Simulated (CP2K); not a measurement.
# Two attempts at doublet [C8H16]+

Wanted: a single-point energy of doublet [C8H16]+, PM6.

Program for the calculation: CP2K 2026.2.

3 further runs of the same task are left out: 1 that didn't finish, 2 set aside as unsound or not needed.

**1. The molecule**

[C8H16]+ has 24 atoms, charge +1, and is taken as a doublet. SMILES of the parent species: `C[C@@H]1CCC[C@@H](C)C1`. The shape is that of a GFN2-xTB optimisation. This is one conformer, not always the lowest. That shape belongs to the parent species and isn't relaxed for this state.

Some bond lengths: C1–C2 1.528 Å, C2–C3 1.532 Å, C3–C4 1.526 Å, C4–C5 1.525 Å, C5–C6 1.528 Å, C6–C7 1.526 Å, C2–C8 1.532 Å, C6–C8 1.529 Å, C1–H9 1.088 Å, C1–H10 1.086 Å, C1–H11 1.088 Å, C2–H12 1.098 Å, C3–H13 1.093 Å, C3–H14 1.092 Å, C4–H15 1.091 Å, C4–H16 1.092 Å. Some angles: C1–C2–C3 112.1°, C1–C2–C8 112.1°, C3–C2–C8 109.9°, C2–C3–C4 112.3°, C3–C4–C5 110.5°, C4–C5–C6 110.9°, C5–C6–C7 110.9°, C5–C6–C8 109.6°, C7–C6–C8 110.5°, C2–C8–C6 113.1°.

**2. First attempt**

Contents of molecule.inp:

```
&global
    project_name molecule
    run_type ENERGY
    print_level MEDIUM
&end global
&force_eval
    method Quickstep
    &dft
        charge 4
        multiplicity 1
        &qs
            method PM6
            eps_default 1.0E-10
            &se
                &coulomb
                    cutoff [angstrom] 50
                    rc_range [angstrom] 0
                &end coulomb
                &exchange
                    cutoff [angstrom] 50
                    rc_range [angstrom] 0
                &end exchange
            &end se
        &end qs
        &poisson
            periodic NONE
            poisson_solver ANALYTIC
        &end poisson
        &scf
            scf_guess ATOMIC
            eps_scf 1.0E-07
            max_scf 91
            added_mos 4
            &diagonalization
                algorithm STANDARD
            &end diagonalization
            &mixing
                method DIRECT_P_MIXING
                alpha 0.4
            &end mixing
        &end scf
        &print
            &moments
                periodic F
                reference COM
                max_moment 1
            &end moments
            &mo ON
                energies T
                occupation_numbers T
                ndigits 6
                &each
                    qs_scf 0
                &end each
                add_last NUMERIC
            &end mo
            &hirshfeld OFF
            &end hirshfeld
        &end print
    &end dft
    &subsys
        &cell
            abc [angstrom] 14.9 15.9 14.2
            periodic NONE
        &end cell
        &coord
            C      0.299820    -2.300620    -0.156970
            C      0.362640    -1.169370     0.867850
            C     -1.031820    -0.722220     1.317830
            C     -1.771760     0.047870     0.228360
            C     -0.952350     1.250350    -0.227490
            C      0.417330     0.811420    -0.744340
            C      1.241200     2.016050    -1.191740
            C      1.153800     0.036270     0.349260
            H     -0.227310    -3.156320     0.260210
            H     -0.214940    -1.993500    -1.062300
            H      1.304530    -2.618110    -0.428290
            H      0.889600    -1.559980     1.747830
            H     -0.926490    -0.075740     2.192940
            H     -1.616990    -1.594110     1.618660
            H     -1.966380    -0.605880    -0.623480
            H     -2.738140     0.382620     0.612520
            H     -1.488440     1.790030    -1.011730
            H     -0.814750     1.934290     0.614030
            H      0.271110     0.157220    -1.609930
            H      2.209250     1.698510    -1.573010
            H      1.408720     2.694300    -0.357530
            H      0.724840     2.562250    -1.978240
            H      2.121840    -0.300470    -0.029350
            H      1.344680     0.715120     1.184910
        &end coord
        &topology
            &center_coordinates
            &end center_coordinates
        &end topology
    &end subsys
&end force_eval
```

Launch:

```sh
$ OMP_NUM_THREADS=1 cp2k.psmp molecule.inp > molecule.out
```

Log:

```text
CP2K| version string:                                       CP2K version 2026.2
 CP2K| Input file name                                              molecule.inp

 GLOBAL| Basis set file name                                           BASIS_SET
 GLOBAL| Potential file name                                           POTENTIAL
 GLOBAL| Coordinate file name                                      __STD_INPUT__
 GLOBAL| Method name                                                        CP2K
 GLOBAL| Project name                                                   molecule
 GLOBAL| Run type                                                         ENERGY
 GLOBAL| FFT library                                                       FFTW3
 GLOBAL| Diagonalization library                                       ScaLAPACK
 GLOBAL| Global print level                                               MEDIUM
 GLOBAL| Total number of message passing processes                             1
 GLOBAL| Number of threads for this process                                    1
 GLOBAL| CPU model name                                                  UNKNOWN

[... 123 lines left out ...]
  Step     Update method      Time    Convergence         Total energy    Change
[... 100 lines left out ...]
  Total energy [eV]:                                        -1125.88336760851962

  Atomic reference energy [eV]:                              1196.99759957186507
  Heat of formation [kcal/mol]:                              1639.93327765109666

 *******************************************************************************
 *   ___                                                                       *
 *  /   \                                                                      *
 * [ABORT]                                                                     *
 *  \___/     SCF run NOT converged. To continue the calculation regardless,   *
 *    |             please set the keyword IGNORE_CONVERGENCE_FAILURE.         *
 *  O/|                                                                        *
 * /| |                                                                        *
 * / \                                                            qs_scf.F:702 *
 *******************************************************************************

 ===== Routine Calling Stack =====

            3 scf_env_do_scf
            2 qs_energies
            1 CP2K

Program received signal SIGABRT: Process abort signal.

Backtrace for this error:
#0  0x52d10b1bf957 in ???
#1  0x52d12ba74cac in __pthread_kill_implementation
#2  0x52d12ba1bfb7 in raise
#3  0x52d12ba05d37 in abort
#4  0x52d10b892d83 in ???
#5  0x52d10b894297 in ???
#6  0x52d10c7699ab in ???
#7  0x52d10c773c7b in ???
#8  0x52d10c5e555b in ???
#9  0x52d10b26a0cf in ???
#10  0x52d10bb4745f in ???
#11  0x52d10bb49d0b in ???
#12  0x52d10b260db3 in ???
#13  0x52d10b25ef13 in ???
#14  0x52d12ba06573 in __libc_start_call_main
#15  0x52d12ba06657 in __libc_start_main_impl
#16  0x52d10b25f06f in ???
#17  0xffffffffffffffff in ???
```

It took 0.67 s on 1 thread of Arm Neoverse N1, shared host; peak memory 0.14 GiB.

**3. Reading the log**

No converged result was reached.

The log says `\___/     SCF run NOT converged. To continue the calculation regardless,`. The fault: the charge typed isn't that of the species meant. 

**4. Try two**

Contents of run.inp:

```
&GLOBAL
 PROJECT run
 RUN_TYPE ENERGY
 PRINT_LEVEL MEDIUM
&END

&FORCE_EVAL
 METHOD Quickstep
 &DFT
  CHARGE 1
  MULTIPLICITY 2
  SPIN_POLARIZED T
  &QS
   METHOD PM6
   EPS_DEFAULT 1.0E-10
   &SE
    &COULOMB
     CUTOFF [angstrom] 50
     RC_RANGE [angstrom] 0
    &END
    &EXCHANGE
     CUTOFF [angstrom] 50
     RC_RANGE [angstrom] 0
    &END
   &END
  &END
  &POISSON
   PERIODIC NONE
   POISSON_SOLVER ANALYTIC
  &END
  &SCF
   SCF_GUESS ATOMIC
   EPS_SCF 1.0E-07
   MAX_SCF 30
   &OT
    MINIMIZER DIIS
    PRECONDITIONER FULL_ALL
   &END
   &OUTER_SCF
    EPS_SCF 1.0E-07
    MAX_SCF 5
   &END
  &END
  &PRINT
   &MOMENTS
    PERIODIC F
    REFERENCE COM
    MAX_MOMENT 1
   &END
   &MO_CUBES
    NLUMO 5
    NHOMO -1
    WRITE_CUBE F
   &END
   &HIRSHFELD OFF
   &END
  &END
 &END
 &SUBSYS
  &CELL
   ABC 14.9 15.9 14.2
   PERIODIC NONE
  &END
  &COORD
   C      0.299820    -2.300620    -0.156970
   C      0.362640    -1.169370     0.867850
   C     -1.031820    -0.722220     1.317830
   C     -1.771760     0.047870     0.228360
   C     -0.952350     1.250350    -0.227490
   C      0.417330     0.811420    -0.744340
   C      1.241200     2.016050    -1.191740
   C      1.153800     0.036270     0.349260
   H     -0.227310    -3.156320     0.260210
   H     -0.214940    -1.993500    -1.062300
   H      1.304530    -2.618110    -0.428290
   H      0.889600    -1.559980     1.747830
   H     -0.926490    -0.075740     2.192940
   H     -1.616990    -1.594110     1.618660
   H     -1.966380    -0.605880    -0.623480
   H     -2.738140     0.382620     0.612520
   H     -1.488440     1.790030    -1.011730
   H     -0.814750     1.934290     0.614030
   H      0.271110     0.157220    -1.609930
   H      2.209250     1.698510    -1.573010
   H      1.408720     2.694300    -0.357530
   H      0.724840     2.562250    -1.978240
   H      2.121840    -0.300470    -0.029350
   H      1.344680     0.715120     1.184910
  &END
  &TOPOLOGY
   &CENTER_COORDINATES
   &END
  &END
 &END
&END
```

Launch:

```sh
$ OMP_NUM_THREADS=1 cp2k.psmp -i run.inp -o run.out
```

Log:

```text
CP2K| version string:                                       CP2K version 2026.2
[...]
 GLOBAL| Method name                                                        CP2K
[...]
 GLOBAL| Run type                                                         ENERGY
[...]
                             - Atoms:                                         24
[...]
                             - Spherical basis functions:                     48
[...]
 Number of electrons:                                                         24
[...]
     1 OT DIIS     0.15E+00    0.0     0.14432203       -30.8471959475 -3.08E+01
[...]
    23 OT DIIS     0.15E+00    0.0     0.00000005       -43.6737123382 -1.80E-10
  *** SCF run converged in    23 steps ***
  Core-core repulsion energy [eV]:                           5702.04152143937972
  Core Hamiltonian energy [eV]:                             -1875.66689598915491
  Two-electron integral energy [eV]:                       -10029.59355264949045
  Electronic energy [eV]:                                   -6890.46367231390013
  Total energy [eV]:                                        -1188.42215087452109
  Atomic reference energy [eV]:                              1196.99759957186507
  Heat of formation [kcal/mol]:                               197.75456053315193
[...]
 SE_DIPOLE| Moment [Debye]          0.03332967       0.17449461      -0.81911414
 SE_DIPOLE| Derivative [a.u.]       0.00000000       0.00000000       0.00000000
 *** WARNING in qs_scf_post_se.F:140 :: Printing of MO cube files not ***
 *** implemented for Semi-Empirical method.                           ***
 ENERGY| Total FORCE_EVAL ( QS ) energy [hartree]            -43.673712338161124
[...]
```

Wall time 2.6 s (1 thread of Arm Neoverse N1, shared host); peak memory 0.14 GiB.

**5. What came out**

At PM6:

| quantity | value |
| --- | --- |
| total energy | -43.67371 Eh |
| heat of formation | 197.8 kcal/mol |
